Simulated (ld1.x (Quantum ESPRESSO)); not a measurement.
# A PAW potential for nitrogen, from input to tests

Task: generate the file, and judge it by its errors in other configurations, its logarithmic derivatives, its ghosts and its cutoff.

Method: ld1.x (Quantum ESPRESSO) 7.5, PBE, scalar-relativistic.

## (1) Starting point

The settings as typed:

```json
{
 "element": "nitrogen (N, Z = 7)",
 "type": "PAW",
 "frozen core": "[He]",
 "valence charge": "5",
 "reference configuration": "2s2 2p3",
 "partial waves": "2s (bound): rcut 0.70, rcutus 0.80 bohr; 2s channel at -0.15 Ry: rcut 0.70, rcutus 0.80 bohr; 2p (bound): rcut 1.30, rcutus 1.75 bohr; 2p channel at 1 Ry: rcut 1.30, rcutus 1.75 bohr; 3d channel at 0.1 Ry: rcut 1.02, rcutus 1.08 bohr; 3d channel at 2.1 Ry: rcut 1.02, rcutus 1.08 bohr",
 "local potential": "all-electron potential smoothed inside 1.25 bohr (lloc = -1)",
 "core correction": "a·sin(br)/r model core inside 0.45 bohr",
 "augmentation charge": "PSQ, inside the norm-conserving radii"
}
```

The outer shells as boxes (Hund's rule for the drawing; the calculation is spin-unpolarised):

```
[He] core
2s [↑↓]
2p [↑ ][↑ ][↑ ]
```

## (2) Generating the potential

Input file N.in:

```
 &input
   title='N', zed=7., rel=1, dft='PBE', iswitch=3,
   config='[He] 2s2 2p3 3d-2',
   nld=3, rlderiv=1.90, eminld=-3.0, emaxld=5.0, deld=0.02
 /
 &inputp
   pseudotype=3, lpaw=.true., tm=.true., lloc=-1, rcloc=1.25,
   nlcc=.true., rcore=0.45,
   which_augfun='PSQ', rmatch_augfun_nc=.true.,
   file_pseudopw='N.UPF', file_wfcaegen='ae.wfc', file_wfcncgen='nc.wfc', file_beta='beta', file_chi='chi', file_wfcusgen='us.wfc'
 /
6
2S  1  0   2.00   0.00  0.70  0.80  0.0
2S  1  0   0.00  -0.15  0.70  0.80  0.0
2P  2  1   3.00   0.00  1.30  1.75  0.0
2P  2  1   0.00   1.00  1.30  1.75  0.0
3D  3  2  -2.00   0.10  1.02  1.08  0.0
3D  3  2  -2.00   2.10  1.02  1.08  0.0
 &test
   configts(1)='2s2 2p3'
 /
```

The run is started by

```bash
ld1.x < N.in > N.out
```

Output in N.out (without the banner and most projector matrices):

```text
     Program LD1 v.7.5
     --------------------------- All-electron run ----------------------------

     N
     scalar relativistic calculation

     atomic number is  7.00
     dft =PBE   lsd =0 sic =0 latt =0  beta=0.20 tr2=1.0E-14
     Exchange-correlation= PBE
                           (   1   4   3   4   0   0   0)
     mesh =1085 r(mesh) =  99.89202 a.u. xmin = -7.00 dx = 0.01250
     1 Ry =  13.60569312 eV, c = 137.03599908

     n l     nl                  e(Ry)          e(Ha)          e(eV)
     1 0     1S 1( 2.00)       -28.2764       -14.1382      -384.7204
     2 0     2S 1( 2.00)        -1.3658        -0.6829       -18.5828
     2 1     2P 1( 3.00)        -0.5211        -0.2606        -7.0900

     final scf error:  5.8E-15 reached in  23 iterations

     Etot =    -108.906480 Ry,     -54.453240 Ha,   -1481.748142 eV

     Ekin =     108.686336 Ry,      54.343168 Ha,    1478.752934 eV
     Encl =    -256.222520 Ry,    -128.111260 Ha,   -3486.084983 eV
     Eh   =      51.762930 Ry,      25.881465 Ha,     704.270546 eV
     Exc  =     -13.133226 Ry,      -6.566613 Ha,    -178.686639 eV

     normalization and overlap integrals

     s(1S/1S) =  1.000000  <r> =   0.2297  <r2> =    0.0714  r(max) =   0.1483
     s(2S/2S) =  1.000000  <r> =   1.3197  <r2> =    2.1153  r(max) =   1.0167
     s(2P/2P) =  1.000000  <r> =   1.4841  <r2> =    2.9193  r(max) =   0.9793

     ------------------------ End of All-electron run ------------------------

     --------------------- Generating PAW atomic setup --------------------

      Generating local potential from pseudized AE potential:
      Matching radius rcloc =   1.2500

      Local pseudo, rcloc= 1.257 Estimated cut-off energy=    15.42 Ry

      Computing core charge for nlcc:

       r > 0.45 : true rho core
       r < 0.45 : rho core = a sin(br)/r    a=   5.58  b=   5.81

      Integrated core pseudo-charge :   0.60
      Wfc-us  2S rcutus= 0.802  Estimated cut-off energy=    65.32 Ry
      Wfc-us  2S rcutus= 0.802  Estimated cut-off energy=    66.95 Ry
      Wfc-us  2P rcutus= 1.740  Estimated cut-off energy=    25.94 Ry
      Wfc-us  2P rcutus= 1.740  Estimated cut-off energy=    44.05 Ry
      Wfc-us  3D rcutus= 1.082  Estimated cut-off energy=    86.69 Ry
      Wfc-us  3D rcutus= 1.082  Estimated cut-off energy=    88.47 Ry

     Required augmentation: PSQ   radius:    1.750000

     Q pseudized with Bessel functions
     Expected ecutrho=     482.7877 due to l1=  0   l2=  2

     Estimated PAW energy =  -27.607656 Ryd

     The PAW screened D coefficients
     0.67292     0.82392     0.00000     0.00000     0.00000     0.00000
     0.82392     1.00687     0.00000     0.00000     0.00000     0.00000
     0.00000     0.00000    -0.51103    -0.29580     0.00000     0.00000
     0.00000     0.00000    -0.29580    -0.25628     0.00000     0.00000
     0.00000     0.00000     0.00000     0.00000    -0.10481    -0.11598
     0.00000     0.00000     0.00000     0.00000    -0.11598    -0.12690

     The PAW descreened D coefficients (US)
     0.74193     0.89241     0.00000     0.00000     0.00000     0.00000
     0.89241     1.07206     0.00000     0.00000     0.00000     0.00000
     0.00000     0.00000     0.73778     0.98465     0.00000     0.00000
     0.00000     0.00000     0.98465     0.34338     0.00000     0.00000
     0.00000     0.00000     0.00000     0.00000    -0.08727    -0.09877
     0.00000     0.00000     0.00000     0.00000    -0.09877    -0.10954

     ------------------- End of pseudopotential generation -------------------

     [... the all-electron block is printed once more ...]


     Computing logarithmic derivative in   1.91144
     Computing logarithmic derivative in   1.91144
     Computing the partial wave expansion
     R is outside the sphere for l=    0 j= 0.00
     R is outside the sphere for l=    0 j= 0.00
     R is outside the sphere for l=    1 j= 0.00
     R is outside the sphere for l=    1 j= 0.00
     R is outside the sphere for l=    2 j= 0.00
     R is outside the sphere for l=    2 j= 0.00

     ---------------------- Testing the pseudopotential ----------------------

     N
     scalar relativistic calculation

     atomic number is  7.00   valence charge is  5.00
     dft = SLA  PW   PBX  PBC   lsd =0 sic =0 latt =0  beta=0.20 tr2=1.0E-14
     mesh =1085 r(mesh) =  99.89202 xmin = -7.00 dx = 0.01250

     n l     nl             e AE (Ry)        e PS (Ry)    De AE-PS (Ry)
     1 0     2S   1( 2.00)       -1.36581       -1.36582        0.00001
     2 1     2P   1( 3.00)       -0.52111       -0.52111        0.00000

     eps = 1.6E-18  iter = 11

     Etot =    -108.906480 Ry,     -54.453240 Ha,   -1481.748142 eV
     Etotps =   -27.607681 Ry,     -13.803840 Ha,    -375.621634 eV

     Ekin =      20.451093 Ry,      10.225547 Ha,     278.251299 eV
     Encl =     -51.263346 Ry,     -25.631673 Ha,    -697.473358 eV
     Ehrt =      16.337794 Ry,       8.168897 Ha,     222.287005 eV
     Ecxc =     -13.133221 Ry,      -6.566611 Ha,    -178.686580 eV
     (Ecc =      -1.051993 Ry,      -0.525996 Ha,     -14.313091 eV)

     ---------------------- End of pseudopotential test ----------------------
```

It took 0.79 s on 1 thread of Neoverse-V1, shared host. This counts the later configuration tests of the new file too.

All-electron and pseudo partial waves u(r) = r·R(r), from the program's wave files:

```
r (bohr)    2s AE   2s PS
   0.088  -0.3709  0.0638
   0.175  -0.3373  0.1344
   0.262  -0.1488  0.2182
   0.350   0.0837  0.3178
   0.438   0.3050  0.4296
   0.525   0.4914  0.5450
   0.612   0.6395  0.6558
   0.700   0.7506  0.7529
   0.788   0.8263  0.8263
   0.875   0.8715  0.8715
   0.962   0.8923  0.8923
   1.050   0.8938  0.8938
   1.138   0.8803  0.8803
   1.225   0.8560  0.8560
   1.312   0.8237  0.8237
   1.400   0.7857  0.7857
   1.487   0.7448  0.7448
   1.575   0.7015  0.7015
   1.662   0.6580  0.6580
   1.750   0.6143  0.6143
   1.838   0.5715  0.5715
   1.925   0.5305  0.5305
   2.012   0.4913  0.4913
   2.100   0.4535  0.4535
   2.188   0.4179  0.4179
   2.275   0.3848  0.3848
```

## (3) Testing the new file in other configurations

Input file N.test.in:

```
 &input
   title='N', zed=7., rel=1, dft='PBE', iswitch=2,
   config='[He] 2s2 2p3 3d-2'
 /
 &test
   file_pseudo='N.UPF', nconf=8,
   configts(1)='2s2 2p3',
   configts(2)='2s2 2p2',
   configts(3)='2s2 2p1',
   configts(4)='2s2 2p0',
   configts(5)='2s0 2p5',
   configts(6)='2s1 2p0',
   configts(7)='2s1 2p3',
   configts(8)='2s2 2p2.5'
 /
```

The run is started by

```bash
ld1.x < N.test.in > N.test.out
```

N.test.out, the pseudopotential blocks:

```text
     ---------------------- Testing the pseudopotential ----------------------

     N
     scalar relativistic calculation

     atomic number is  7.00   valence charge is  5.00
     dft =SLA  PW   PBX  PBC   lsd =0 sic =0 latt =0  beta=0.20 tr2=1.0E-14
     mesh =1085 r(mesh) =  99.89202 xmin = -7.00 dx = 0.01250

     n l     nl             e AE (Ry)        e PS (Ry)    De AE-PS (Ry)
     1 0     2S   1( 2.00)       -1.36581       -1.36582        0.00001
     2 1     2P   1( 3.00)       -0.52111       -0.52111        0.00000

     eps = 1.2E-18  iter = 11

     Etot =    -108.906480 Ry,     -54.453240 Ha,   -1481.748142 eV
     Etotps =   -27.607681 Ry,     -13.803840 Ha,    -375.621634 eV

     Ekin =      20.451093 Ry,      10.225547 Ha,     278.251299 eV
     Encl =     -51.263346 Ry,     -25.631673 Ha,    -697.473357 eV
     Ehrt =      16.337794 Ry,       8.168897 Ha,     222.287005 eV
     Ecxc =     -13.133221 Ry,      -6.566611 Ha,    -178.686580 eV
     (Ecc =      -1.051993 Ry,      -0.525996 Ha,     -14.313091 eV)

     ---------------------- End of pseudopotential test ----------------------
```

7 tests gave no usable energy difference (2s2 2p2; 2s2 2p1; 2s2 2p0; 2s0 2p5; others); the test run stopped with "negative rho".

## (4) Logarithmic derivatives

Taken from the files of the generation run. The phase is arctan(r·u′/u) with u = r·R, unwrapped, with energies in Ry. A pole is an energy at which the radial function vanishes at the test radius. The pseudo phase is shifted by a multiple of π to meet the all-electron one at the reference energy. Levels narrower than the energy grid can be missing from the poles. The last column is the largest difference on the grid between −1 and +1 Ry.

| channel | radius (bohr) | reference (Ry) | poles AE | poles PS | window around the reference with phases within 0.05 rad (Ry) | largest difference near zero (rad) |
| --- | --- | --- | --- | --- | --- | --- |
| s | 1.91 | -1.37 | -0.45 | -0.45 | the whole range | 0.000 |
| p | 1.91 | -0.52 | 0.38 | 0.38 | the whole range | 0.000 |
| d | 1.91 | 0.10 | none | none | the whole range | 0.000 |

Phases (rad) along the scan:

```csv
E (Ry),p AE,p PS,s AE,s PS
-3.00,1.230,1.230,1.115,1.115
-2.52,1.184,1.184,0.968,0.968
-2.04,1.109,1.109,0.556,0.556
-1.56,0.966,0.966,-0.642,-0.643
-1.08,0.573,0.572,-1.318,-1.318
-0.60,-0.626,-0.626,-1.531,-1.531
-0.12,-1.340,-1.340,-1.636,-1.636
0.36,-1.565,-1.565,-1.707,-1.707
0.84,-1.680,-1.680,-1.766,-1.766
1.32,-1.765,-1.765,-1.825,-1.825
1.80,-1.846,-1.846,-1.891,-1.891
2.28,-1.941,-1.941,-1.976,-1.976
2.76,-2.073,-2.074,-2.097,-2.098
3.24,-2.293,-2.295,-2.295,-2.296
3.72,-2.708,-2.714,-2.646,-2.648
4.20,-3.374,-3.385,-3.218,-3.221
4.68,-3.927,-3.937,-3.777,-3.780
```

## (5) Results

```
                                                quantity                        value
                                                 cutoffs               not determined
                                            bound ghosts               not determined
                                     configuration tests  no usable energy difference
largest phase difference near zero energy, channels read                    0.000 rad
               density cutoff estimated by the generator                       483 Ry
```

The test run broke off, so later configurations gave nothing; no test gave an energy difference. Ghosts could not be judged. Near zero energy the phases of the channels with partial waves agree within 0.001 rad. These are tests on the free atom; a crystal test is still owed.
